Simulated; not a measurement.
# SiC5: what a guessed cell relaxes into, part 3 of 3

The task: take a trial cell of SiC5 to zero force and stress.

DFT PBE, scalar-relativistic, plane waves, PAW.

## Step 6: Full relaxation

The end of the coarse run is made exact in the group found at a tolerance of 0.06 Å and reduced to its primitive cell.

Input file input.yaml:

```yaml
crystal:
  lattice:
    - [-2.0383108734, 2.0383108734, 2.7526405992]
    - [2.0383108734, -2.0383108734, 2.7526405992]
    - [2.0383108734, 2.0383108734, -2.7526405992]
  atoms:
    - { symbol: Si, position: [0.5, 0.5, 0.0] }
    - { symbol: C, position: [0.5, 0.5, 0.5] }
    - { symbol: C, position: [0.0, 0.0, 0.5] }
    - { symbol: C, position: [0.5, 0.0, 0.0] }
    - { symbol: C, position: [0.0, 0.5, 0.0] }
    - { symbol: C, position: [0.0, 0.0, 0.0] }
basis:
  ecutwfc: 420
kpoints:
  mp_grid: { grid: [14, 14, 14] }
hamiltonian:
  xc: pbe
scf:
  occupations: { method: gaussian, width: 0.1 }
output:
  forces: true
  stress: true
  eigenvalues: true
relax:
  adjacent_minimum: "off"
  f_tol: 0.01
  max_steps: 80
  cell: { stress_tol: 0.05 }
```

Command:

```
$ dft run input.yaml --threads 1 --pin off --max-ram 2560MiB --backend cpu --events-out ev --progress --plain --runs-dir out
```

Log:

```text
Warning: RAYON_NUM_THREADS=1 ignored (pool sized by the plan → 1); use --threads N
Engine: dft, x86_64-unknown-linux-gnu
Pseudopotentials: kind: paw
Pseudopotential: Si, paw, valence charge 4, recommended cutoff 420 eV (normal), Si.paw
Pseudopotential: C, paw, valence charge 4, recommended cutoff 420 eV (normal), C.paw
Functional definition: PBE
  parameter kappa = 0.804
  parameter beta = 0.06672455060314922
  exchange = pbe_x(kappa = kappa, mu = beta*pi^2/3)
  correlation = pbe_c(beta = beta)
Crystal: 6 atoms, lattice volume = 45.746 Å³
Basis set: ecut = 420 eV, 925 PW (Γ), exchange–correlation on 54×54×54 points (8 copies of the dense FFT grid, shifted against one another)
Bands: 18, of which v1, the nominal top of the filled ones, is band 12 counted from 1 (11 counted from 0)
Symmetry: 16 space group operations
Space group: I4/mmm (ITA 139), of the structure as read, at distance tolerance 3.6e-5 Å
k-points: 244 of 2744
Non-local potential: Si, projectors of the file, l = 0: 2, l = 1: 2, l = 2: 2
Non-local potential: C, projectors of the file, l = 0: 2, l = 1: 2, l = 2: 1
PAW form: soft (Blöchl's): semilocal exchange-correlation on the pseudo side does not see the compensation charge
PAW one-centre angular grid: Si, 110 points (default); XC on 64 Gauss nodes
PAW one-centre angular grid: C, 110 points (default); XC on 64 Gauss nodes
Initial density: superposition of atomic densities (neutral atoms: chi_scale 0, normalization atom), corrected by the library's trained network
Initial wavefunctions: pseudopotential atomic-orbital guess
Functional: x = pbe(κ = 0.804, μ = 0.2195149727645171), c = pbe(β = 0.06672455060314922)
SCF iter   1: F=—  HF=-1873.415935 eV  |F-HF|=—  |Δ(HF+E_count)|=         —  Δρ=1.13e-2  dr2=5.55e-2  ethr=1.77e-3  ⟨swp⟩=5.4  Hψ=23161  notcnv=0  defer=1
preconditioner: auto → Kerker (q_TF=auto, 2.450 Å⁻¹)  [metal: Δε(μ)=0.031 eV  Ē_g=10.979 eV  σ=0.100 eV  W_gap=0.18  n_scr=14 (ndim 8)  ℏωp=26.9 eV  f_vac=0.001  D(μ)=1.71/eV (n_scr^D=14)]
SCF iter   2: F=—  HF=-1873.409594 eV  |F-HF|=—  |Δ(HF+E_count)|=   6.34e-3  Δρ=6.42e-3  dr2=2.10e-2  ethr=2.31e-4  ⟨swp⟩=1.1  Hψ=6357  notcnv=0  defer=41
SCF iter   3: F=—  HF=-1873.408377 eV  |F-HF|=—  |Δ(HF+E_count)|=   1.22e-3  Δρ=1.20e-3  dr2=7.43e-4  ethr=8.77e-5  ⟨swp⟩=2.2  Hψ=6828  notcnv=0  defer=41
SCF iter   4: F=—  HF=-1873.408835 eV  |F-HF|=—  |Δ(HF+E_count)|=   4.58e-4  Δρ=3.12e-4  dr2=3.52e-5  ethr=3.10e-6  ⟨swp⟩=2.0  Hψ=6859  notcnv=0  defer=41
SCF iter   5: F=—  HF=-1873.408879 eV  |F-HF|=—  |Δ(HF+E_count)|=   4.36e-5  Δρ=7.38e-5  dr2=2.49e-6  ethr=1.46e-7  ⟨swp⟩=2.1  Hψ=6664  notcnv=0  defer=49
SCF iter   6: F=-1873.408881 eV  HF=-1873.408881 eV  |F-HF|=5.85e-8  |Δ(HF+E_count)|=   1.75e-6  Δρ=1.43e-5  dr2=6.85e-8  ethr=4.17e-10  ⟨swp⟩=7.6  Hψ=22860  notcnv=0
SCF 1 converged in 6 iterations: F = -1873.408881 eV  dr2 = 6.85e-8
relax step   1: F+E_penalty+E_count = -1873.40888065 eV  Δ(F+E_penalty+E_count) = +0.000e0 eV  max|allowed force component| = 9.532e-31 eV/Å  Δτ_max = 0.0000 Å  P = +0.752 GPa  Ω = 45.746 Å³  (6 SCF iters, dr2 threshold 1.00e-7 eV, accepted)
Crystal: 6 atoms, lattice volume = 45.770 Å³
Initial density: handed on by an earlier stage of this run
Initial wavefunctions: those handed on with the density
iter 1 solved again at ethr=1.34e-6 eV; its pass at ethr=3.10e-3 eV (dr2=3.22e-4 eV) is discarded
SCF iter   1: F=—  HF=-1873.412058 eV  |F-HF|=—  |Δ(HF+E_count)|=         —  Δρ=9.21e-4  dr2=3.16e-4  ethr=1.34e-6  ⟨swp⟩=2.0  Hψ=29666  notcnv=0
preconditioner: auto → Kerker (q_TF=auto, 2.450 Å⁻¹)  [metal: Δε(μ)=0.002 eV  Ē_g=10.987 eV  σ=0.100 eV  W_gap=0.01  n_scr=14 (ndim 8)  ℏωp=26.9 eV  f_vac=0.000  D(μ)=1.74/eV (n_scr^D=14)]
SCF iter   2: F=—  HF=-1873.412009 eV  |F-HF|=—  |Δ(HF+E_count)|=   4.93e-5  Δρ=5.10e-4  dr2=1.03e-4  ethr=1.32e-6  ⟨swp⟩=1.0  Hψ=4392  notcnv=0
SCF iter   3: F=—  HF=-1873.411979 eV  |F-HF|=—  |Δ(HF+E_count)|=   3.05e-5  Δρ=5.35e-5  dr2=1.16e-6  ethr=4.29e-7  ⟨swp⟩=2.6  Hψ=7524  notcnv=0
iter 4 did not close the SCF: its close was put off for the readings that it lacked (scf_convergence_deferred on its scf_iter line)
SCF iter   4: F=-1873.411978 eV  HF=-1873.411978 eV  |F-HF|=8.31e-9  |Δ(HF+E_count)|=   1.89e-7  Δρ=1.13e-5  dr2=3.50e-8  ethr=4.84e-9  ⟨swp⟩=2.6  Hψ=7463  notcnv=0
iter 5 did not close the SCF: its close was put off for the readings that it lacked (scf_convergence_deferred on its scf_iter line)
SCF iter   5: F=-1873.411978 eV  HF=-1873.411978 eV  |F-HF|=1.65e-9  |Δ(HF+E_count)|=   1.36e-8  Δρ=2.03e-6  dr2=1.76e-9  ethr=1.46e-10  ⟨swp⟩=2.4  Hψ=7362  notcnv=0
SCF iter   6: F=-1873.411978 eV  HF=-1873.411978 eV  |F-HF|=1.54e-10  |Δ(HF+E_count)|=   1.77e-9  Δρ=5.79e-7  dr2=1.88e-10  ethr=7.32e-12  ⟨swp⟩=1.2  Hψ=12934  notcnv=0
SCF 2 converged in 6 iterations: F = -1873.411978 eV  dr2 = 1.88e-10
relax step   2: F+E_penalty+E_count = -1873.41197846 eV  Δ(F+E_penalty+E_count) = -3.098e-3 eV  max|allowed force component| = 9.055e-30 eV/Å  Δτ_max = 0.0000 Å  P = +0.187 GPa  Ω = 45.770 Å³  energy of the carried Pulay correction = -1.053e-4 eV  (6 SCF iters, dr2 threshold 6.00e-7 eV, accepted)
Crystal: 6 atoms, lattice volume = 45.748 Å³
iter 1 solved again at ethr=6.62e-7 eV; its pass at ethr=3.10e-3 eV (dr2=1.59e-4 eV) is discarded
SCF iter   1: F=—  HF=-1873.412640 eV  |F-HF|=—  |Δ(HF+E_count)|=         —  Δρ=6.45e-4  dr2=1.54e-4  ethr=6.62e-7  ⟨swp⟩=2.0  Hψ=29162  notcnv=0
preconditioner: auto → Kerker (q_TF=auto, 2.450 Å⁻¹)  [metal: Δε(μ)=0.007 eV  Ē_g=11.000 eV  σ=0.100 eV  W_gap=0.04  n_scr=14 (ndim 8)  ℏωp=26.9 eV  f_vac=0.000  D(μ)=1.74/eV (n_scr^D=14)]
SCF iter   2: F=—  HF=-1873.412625 eV  |F-HF|=—  |Δ(HF+E_count)|=   1.45e-5  Δρ=3.53e-4  dr2=4.81e-5  ethr=6.42e-7  ⟨swp⟩=1.0  Hψ=4392  notcnv=0
iter 3 did not close the SCF: its close was put off for the readings that it lacked (scf_convergence_deferred on its scf_iter line)
SCF iter   3: F=-1873.412612 eV  HF=-1873.412612 eV  |F-HF|=9.06e-8  |Δ(HF+E_count)|=   1.27e-5  Δρ=3.68e-5  dr2=4.93e-7  ethr=2.01e-7  ⟨swp⟩=2.6  Hψ=7576  notcnv=0
iter 4 did not close the SCF: its close was put off for the readings that it lacked (scf_convergence_deferred on its scf_iter line)
SCF iter   4: F=-1873.412612 eV  HF=-1873.412612 eV  |F-HF|=1.26e-9  |Δ(HF+E_count)|=   2.91e-9  Δρ=7.14e-6  dr2=1.32e-8  ethr=2.05e-9  ⟨swp⟩=2.5  Hψ=7474  notcnv=0
iter 5 did not close the SCF: its close was put off for the readings that it lacked (scf_convergence_deferred on its scf_iter line)
SCF iter   5: F=-1873.412612 eV  HF=-1873.412612 eV  |F-HF|=3.82e-10  |Δ(HF+E_count)|=   5.12e-9  Δρ=1.04e-6  dr2=2.83e-10  ethr=5.48e-11  ⟨swp⟩=2.4  Hψ=7311  notcnv=0
SCF iter   6: F=-1873.412612 eV  HF=-1873.412612 eV  |F-HF|=1.96e-11  |Δ(HF+E_count)|=  4.30e-10  Δρ=2.10e-7  dr2=1.63e-11  ethr=1.18e-12  ⟨swp⟩=1.1  Hψ=12952  notcnv=0
SCF 3 converged in 6 iterations: F = -1873.412612 eV  dr2 = 1.63e-11
relax step   3: F+E_penalty+E_count = -1873.41261245 eV  Δ(F+E_penalty+E_count) = -6.340e-4 eV  max|allowed force component| = 6.705e-30 eV/Å  Δτ_max = 0.0000 Å  P = -0.019 GPa  Ω = 45.748 Å³  energy of the carried Pulay correction = -7.970e-5 eV  (6 SCF iters, dr2 threshold 6.00e-7 eV, accepted)
Initial wavefunctions: pseudopotential atomic-orbital guess (no wavefunctions were taken with the density)
iter 1 solved again at ethr=3.01e-7 eV; its pass at ethr=3.10e-3 eV (dr2=7.22e-5 eV) is discarded
SCF iter   1: F=—  HF=-1873.412742 eV  |F-HF|=—  |Δ(HF+E_count)|=         —  Δρ=3.55e-5  dr2=5.13e-8  ethr=3.01e-7  ⟨swp⟩=3.0  Hψ=34868  notcnv=0
eigensolver tolerance schedule: the retry pair's looser diagonalisation over-reported the residual by 1406.48 of it (diagonalisation noise at 0.16 of the residual, at the tolerance the schedule requests for it); recorded, not acted on — ethr = c·dr2/N_el stays at c = 1.0e-1
preconditioner: auto → Kerker (q_TF=auto, 2.450 Å⁻¹)  [metal: Δε(μ)=0.008 eV  Ē_g=11.001 eV  σ=0.100 eV  W_gap=0.04  n_scr=14 (ndim 8)  ℏωp=26.9 eV  f_vac=0.000  D(μ)=1.74/eV (n_scr^D=14)]
SCF iter   2: F=—  HF=-1873.412756 eV  |F-HF|=—  |Δ(HF+E_count)|=   1.42e-5  Δρ=1.90e-5  dr2=1.51e-8  ethr=2.14e-10  ⟨swp⟩=2.3  Hψ=7455  notcnv=0
SCF iter   3: F=—  HF=-1873.412756 eV  |F-HF|=—  |Δ(HF+E_count)|=   1.37e-7  Δρ=8.08e-7  dr2=1.20e-10  ethr=6.28e-11  ⟨swp⟩=2.0  Hψ=7333  notcnv=0
iter 4 did not close the SCF: its close was put off for the readings that it lacked (scf_convergence_deferred on its scf_iter line)
SCF iter   4: F=-1873.412756 eV  HF=-1873.412756 eV  |F-HF|=9.09e-13  |Δ(HF+E_count)|=  4.37e-11  Δρ=3.47e-7  dr2=2.54e-11  ethr=1.00e-12  ⟨swp⟩=1.1  Hψ=4514  notcnv=0
iter 5 did not close the SCF: its close was put off for the readings that it lacked (scf_convergence_deferred on its scf_iter line)
SCF iter   5: F=-1873.412756 eV  HF=-1873.412756 eV  |F-HF|=2.27e-13  |Δ(HF+E_count)|=  8.19e-12  Δρ=3.33e-8  dr2=5.80e-13  ethr=1.00e-12  ⟨swp⟩=1.0  Hψ=4392  notcnv=0
iter 6 did not close the SCF: its close was put off for the readings that it lacked (scf_convergence_deferred on its scf_iter line)
SCF iter   6: F=-1873.412756 eV  HF=-1873.412756 eV  |F-HF|=4.55e-13  |Δ(HF+E_count)|=  4.55e-13  Δρ=1.08e-8  dr2=4.87e-14  ethr=1.00e-12  ⟨swp⟩=1.0  Hψ=4392  notcnv=0
iter 7 did not close the SCF: its close was put off for the readings that it lacked (scf_convergence_deferred on its scf_iter line)
SCF iter   7: F=-1873.412756 eV  HF=-1873.412756 eV  |F-HF|=9.09e-13  |Δ(HF+E_count)|=  9.09e-13  Δρ=4.92e-9  dr2=1.22e-14  ethr=1.00e-12  ⟨swp⟩=1.0  Hψ=4392  notcnv=0
SCF iter   8: F=-1873.412756 eV  HF=-1873.412756 eV  |F-HF|=0.00e0  |Δ(HF+E_count)|=  9.09e-13  Δρ=1.31e-9  dr2=6.46e-16  ethr=1.00e-12  ⟨swp⟩=2.0  Hψ=10870  notcnv=0
SCF 4 converged in 8 iterations: F = -1873.412756 eV  dr2 = 6.46e-16
relax step   4: F+E_penalty+E_count = -1873.41275610 eV  Δ(F+E_penalty+E_count) = -1.437e-4 eV  max|allowed force component| = 9.532e-30 eV/Å  Δτ_max = 0.0000 Å  P = -0.021 GPa  Ω = 45.748 Å³  stress off target by 5.04e-2 GPa  SCF on the basis re-selected at this cell (its energy is not comparable with the rows above)  (8 SCF iters)
basis re-selected at this cell: Δ(F+E_penalty+E_count) = -1.437e-4 eV, ΔP = -0.001 GPa vs the last step (what re-selecting the basis moved, of the pressure what is left beyond the Pulay correction that the steps carried, after the strain that the cell walked since its last selection, with what the two solves' SCF thresholds leave and, on support functions, any second-order correction that the steps lacked; it is no measure of the basis error at this ecutwfc). This SCF's stress stands 5.04e-2 GPa from its target on what of the cell is left free (relax.cell.stress_tol is 5.00e-2 GPa) and its largest allowed force component is 9.53e-30 eV/Å (relax.f_tol is 1.00e-2 eV/Å): not within both, so this SCF does not close the relaxation
Crystal: 6 atoms, lattice volume = 45.739 Å³
iter 1 solved again at ethr=6.02e-9 eV; its pass at ethr=3.10e-3 eV (dr2=1.44e-6 eV) is discarded
SCF iter   1: F=—  HF=-1873.412765 eV  |F-HF|=—  |Δ(HF+E_count)|=         —  Δρ=5.93e-5  dr2=1.35e-6  ethr=6.02e-9  ⟨swp⟩=2.1  Hψ=28489  notcnv=0
preconditioner: auto → Kerker (q_TF=auto, 2.450 Å⁻¹)  [metal: Δε(μ)=0.007 eV  Ē_g=11.003 eV  σ=0.100 eV  W_gap=0.04  n_scr=14 (ndim 8)  ℏωp=26.9 eV  f_vac=0.000  D(μ)=1.74/eV (n_scr^D=14)]
SCF iter   2: F=—  HF=-1873.412779 eV  |F-HF|=—  |Δ(HF+E_count)|=   1.37e-5  Δρ=3.21e-5  dr2=4.07e-7  ethr=5.63e-9  ⟨swp⟩=1.0  Hψ=4392  notcnv=0
iter 3 did not close the SCF: its close was put off for the readings that it lacked (scf_convergence_deferred on its scf_iter line)
SCF iter   3: F=-1873.412779 eV  HF=-1873.412779 eV  |F-HF|=2.71e-9  |Δ(HF+E_count)|=   8.14e-8  Δρ=3.98e-6  dr2=5.72e-9  ethr=1.69e-9  ⟨swp⟩=2.6  Hψ=7297  notcnv=0
iter 4 did not close the SCF: its close was put off for the readings that it lacked (scf_convergence_deferred on its scf_iter line)
SCF iter   4: F=-1873.412779 eV  HF=-1873.412779 eV  |F-HF|=3.29e-10  |Δ(HF+E_count)|=   3.09e-9  Δρ=9.90e-7  dr2=5.17e-10  ethr=2.38e-11  ⟨swp⟩=2.5  Hψ=7453  notcnv=0
iter 5 did not close the SCF: its close was put off for the readings that it lacked (scf_convergence_deferred on its scf_iter line)
SCF iter   5: F=-1873.412779 eV  HF=-1873.412779 eV  |F-HF|=3.02e-11  |Δ(HF+E_count)|=  4.21e-10  Δρ=2.74e-7  dr2=3.88e-11  ethr=2.15e-12  ⟨swp⟩=2.1  Hψ=7063  notcnv=0
SCF iter   6: F=-1873.412779 eV  HF=-1873.412779 eV  |F-HF|=4.55e-13  |Δ(HF+E_count)|=  3.77e-11  Δρ=4.69e-8  dr2=9.31e-13  ethr=1.00e-12  ⟨swp⟩=1.7  Hψ=11774  notcnv=0
SCF 5 converged in 6 iterations: F = -1873.412779 eV  dr2 = 9.31e-13
relax step   5: F+E_penalty+E_count = -1873.41277900 eV  Δ(F+E_penalty+E_count) = -2.290e-5 eV  max|allowed force component| = 2.449e-30 eV/Å  Δτ_max = 0.0000 Å  P = -0.004 GPa  Ω = 45.739 Å³  energy of the carried Pulay correction = +1.919e-5 eV  (6 SCF iters, dr2 threshold 6.36e-9 eV, accepted)
iter 1 solved again at ethr=3.04e-7 eV; its pass at ethr=3.10e-3 eV (dr2=7.29e-5 eV) is discarded
SCF iter   1: F=—  HF=-1873.412742 eV  |F-HF|=—  |Δ(HF+E_count)|=         —  Δρ=1.81e-6  dr2=7.15e-10  ethr=3.04e-7  ⟨swp⟩=3.0  Hψ=34856  notcnv=0
eigensolver tolerance schedule: the retry pair's looser diagonalisation over-reported the residual by 101910.84 of it (diagonalisation noise at an unbounded share of the residual, at the tolerance the schedule requests for it); recorded, not acted on — ethr = c·dr2/N_el stays at c = 1.0e-1
SCF iter   2: F=—  HF=-1873.412757 eV  |F-HF|=—  |Δ(HF+E_count)|=   1.47e-5  Δρ=8.42e-7  dr2=1.09e-10  ethr=2.98e-12  ⟨swp⟩=3.5  Hψ=10630  notcnv=0
iter 3 did not close the SCF: its close was put off for the readings that it lacked (scf_convergence_deferred on its scf_iter line)
SCF iter   3: F=-1873.412757 eV  HF=-1873.412757 eV  |F-HF|=4.50e-11  |Δ(HF+E_count)|=  7.19e-11  Δρ=5.69e-7  dr2=5.16e-11  ethr=1.00e-12  ⟨swp⟩=1.0  Hψ=4392  notcnv=0
iter 4 did not close the SCF: its close was put off for the readings that it lacked (scf_convergence_deferred on its scf_iter line)
SCF iter   4: F=-1873.412757 eV  HF=-1873.412757 eV  |F-HF|=4.55e-13  |Δ(HF+E_count)|=  6.05e-11  Δρ=2.58e-8  dr2=1.92e-13  ethr=1.00e-12  ⟨swp⟩=1.3  Hψ=5011  notcnv=0
iter 5 did not close the SCF: its close was put off for the readings that it lacked (scf_convergence_deferred on its scf_iter line)
SCF iter   5: F=-1873.412757 eV  HF=-1873.412757 eV  |F-HF|=0.00e0  |Δ(HF+E_count)|=  4.55e-13  Δρ=6.44e-9  dr2=1.46e-14  ethr=1.00e-12  ⟨swp⟩=1.0  Hψ=4392  notcnv=0
iter 6 did not close the SCF: its close was put off for the readings that it lacked (scf_convergence_deferred on its scf_iter line)
SCF iter   6: F=-1873.412757 eV  HF=-1873.412757 eV  |F-HF|=0.00e0  |Δ(HF+E_count)|=    0.00e0  Δρ=2.68e-9  dr2=4.11e-15  ethr=1.00e-12  ⟨swp⟩=1.0  Hψ=4392  notcnv=0
SCF iter   7: F=-1873.412757 eV  HF=-1873.412757 eV  |F-HF|=4.55e-13  |Δ(HF+E_count)|=    0.00e0  Δρ=1.21e-9  dr2=6.47e-16  ethr=1.00e-12  ⟨swp⟩=1.1  Hψ=9831  notcnv=0
SCF 6 converged in 7 iterations: F = -1873.412757 eV  dr2 = 6.47e-16
relax step   6: F+E_penalty+E_count = -1873.41275666 eV  Δ(F+E_penalty+E_count) = +2.234e-5 eV  max|allowed force component| = 1.759e-30 eV/Å  Δτ_max = 0.0000 Å  P = -0.005 GPa  Ω = 45.739 Å³  stress off target by 5.13e-3 GPa  SCF on the basis re-selected at this cell (its energy is not comparable with the rows above)  (7 SCF iters)
basis re-selected at this cell: Δ(F+E_penalty+E_count) = +2.234e-5 eV, ΔP = -0.001 GPa vs the last step (what re-selecting the basis moved, of the pressure what is left beyond the Pulay correction that the steps carried, after the strain that the cell walked since its last selection, with what the two solves' SCF thresholds leave and, on support functions, any second-order correction that the steps lacked; it is no measure of the basis error at this ecutwfc). This SCF's stress stands 5.13e-3 GPa from its target on what of the cell is left free (relax.cell.stress_tol is 5.00e-2 GPa) and its largest allowed force component is 1.76e-30 eV/Å (relax.f_tol is 1.00e-2 eV/Å): within both
SCF converged after 7 iterations
Free energy (F): -1873.412757 eV
Harris-Foulkes:  -1873.412757 eV  (|F-HF|=4.55e-13)
Internal energy: -1873.404071 eV  (E = F + TS)
E sigma→0 (E₀):  -1873.408414 eV
Entropy (-TS):   -0.008685 eV (-1.448 meV/atom)
Fermi energy:    11.866285 eV
--- Per-component energies (eV) ---
  E_band       = 97.055309
  E_kinetic    = 463.834895
  E_local      = -298.816272  (includes V_loc(G=0)·N_el)
  E_nonlocal   = 161.657220
  E_hartree    = 69.814898
  E_xc         = -293.066419
  E_vxc        = -341.741555  (∫ρ·V_xc dr)
  E_paw        = -1002.340867  (= ΣΔE_a)
  E_vpaw       = -27.508799  (= ΣTr[D̂ρ^β])
  E_aug_tail   = 0.000023  (compensation charges beyond the density's cutoff)
  E_ewald      = -974.487550
  E_smearing   = -0.008685  (= −TS)
  E_closure    = 0.000000  (closes the sum)
  Σ components = -1873.412757   (vs F -1873.412757, Δ=0.00e0)
--- Forces (eV/Å), atoms counted from 1 ---
  atom   1  Si     0.00000000     0.00000000     0.00000000
  atom   2  C      0.00000000     0.00000000     0.00000000
  atom   3  C     -0.00000000     0.00000000    -0.00000000
  atom   4  C      0.00000000    -0.00000000     0.00000000
  atom   5  C      0.00000000    -0.00000000     0.00000000
  atom   6  C     -0.00000000     0.00000000    -0.00000000
  max |Σ_I F_I| component: 3.65e-30 eV/Å
--- Stress (GPa, compression-positive) ---
       -0.005135       0.000000       0.000000
        0.000000      -0.005135       0.000000
       -0.000000      -0.000000      -0.003801
  P = ⅓ Tr σ = -0.0047 GPa (-0.047 kbar)
--- Band table (eV; the first three rows and the last of 244) ---
  k-point 0: bands = ["-7.5859", "0.8266", "2.2378", "2.2378", "4.3306", "4.6993", "4.6993", "5.0835", "5.6429", "5.6429", "6.4749", "6.9792", "12.5808", "15.1858", "15.6744", "16.3829", "16.4729", "16.4729"]
  k-point 1: bands = ["-7.5113", "0.3715", "1.9807", "2.8257", "3.5540", "4.6343", "4.7118", "5.4703", "5.5743", "5.7149", "6.5442", "7.7488", "12.7288", "15.0568", "15.7991", "16.2927", "16.3562", "16.7038"]
  k-point 2: bands = ["-7.2888", "-0.3258", "1.4542", "2.6632", "3.3659", "3.9186", "4.4603", "5.9288", "6.3827", "6.6460", "6.7505", "8.7627", "13.1231", "14.6682", "15.4627", "15.8699", "16.7228", "17.5643"]
  k-point 243: bands = ["-4.8109", "-2.2185", "-1.0918", "-0.4152", "-0.4152", "3.6786", "7.4428", "7.4428", "9.1465", "10.8907", "11.9045", "11.9045", "12.5263", "12.7057", "12.7057", "13.9959", "17.8869", "18.0295"]
--- Relaxed structure (4 steps of the walk, 4 accepted, 2 SCFs on fresh bases) ---
  F+E_penalty+E_count = -1873.41275666 eV   max|allowed force component| = 1.759e-30 eV/Å   (the final SCF, on the basis selected at the relaxed cell)
  cell:  # Å, volume = 45.7388 Å³
    - [-2.030249853916399, 2.030249853916399, 2.7741235794792924]
    - [2.030249853916399, -2.030249853916399, 2.7741235794792924]
    - [2.030249853916399, 2.030249853916399, -2.7741235794792924]
  atoms:
    - { symbol: Si, position: [0.49999999999999994, 0.49999999999999994, 9.4605683018094e-36] }
    - { symbol: C, position: [0.5, 0.5, 0.5] }
    - { symbol: C, position: [2.7755575615628914e-17, 2.7755575615628914e-17, 0.5] }
    - { symbol: C, position: [0.5, -2.7755575615628914e-17, 0.0] }
    - { symbol: C, position: [-2.7755575615628914e-17, 0.5, 0.0] }
    - { symbol: C, position: [2.936741682973834e-36, -1.487176143943915e-35, -1.2026122143114812e-35] }
```

Wall time 79 s (1 thread of Intel Xeon at 2.70GHz, shared host); peak memory 0.48 GiB.

Relaxation path:

| step | E - E(step 1) (eV/cell) | largest force component (eV/Å) | pressure (GPa) | volume (Å³) |
| --- | --- | --- | --- | --- |
| 1 | 0.0000 | 0.0000 | 0.75 | 45.75 |
| 2 | -0.0031 | 0.0000 | 0.19 | 45.77 |
| 3 | -0.0037 | 0.0000 | -0.02 | 45.75 |
| 4 | -0.0039 | 0.0000 | -0.02 | 45.75 |
| 5 | -0.0039 | 0.0000 | 0.00 | 45.74 |
| 6 | -0.0039 | 0.0000 | 0.00 | 45.74 |

Step 1 is the start. Steps 4, 6 each repeat the geometry before them on a plane-wave basis chosen anew, so the energy can jump there without any move.

Lengths and angles in the start's conventional setting:

|  | before | after | change |
| --- | --- | --- | --- |
| a (Å) | 4.077 | 4.060 | -0.4 % |
| b (Å) | 4.077 | 4.060 | -0.4 % |
| c (Å) | 5.505 | 5.548 | +0.8 % |
| volume (Å³/atom) | 7.62 | 7.62 | 0.0 % |
| shortest distance (Å) | 1.993 | 1.996 | +0.2 % |
| space group (0.01 Å) | I4/mmm | I4/mmm | same |

The run keeps the 16 symmetry operations of the start, so it could not have lowered the symmetry.

## Step 7: What came out

This closing draws on all 3 parts. Changes of volume or cell count from the first structure of part 1.

| quantity | value |
| --- | --- |
| symmetry at the end (tolerance 0.05 Å) | space group I4/mmm (No. 139) |
| conventional cell | a = 4.060 Å, b = 4.060 Å, c = 5.548 Å, α = 90.00°, β = 90.00°, γ = 90.00° |
| volume | 7.62 Å³/atom |
| energy over the elements | +2.85 eV/atom |
| gap on the mesh | none (metal) |

The space group I4/mmm (No. 139) is kept, and the volume per atom shrinks by 68.7 % from the first guess. The formation energy is positive, so the separate elements lie lower. No finished test with a distortion of lower symmetry is shown, so the end may be a saddle point. Other magnetic orders were not searched.
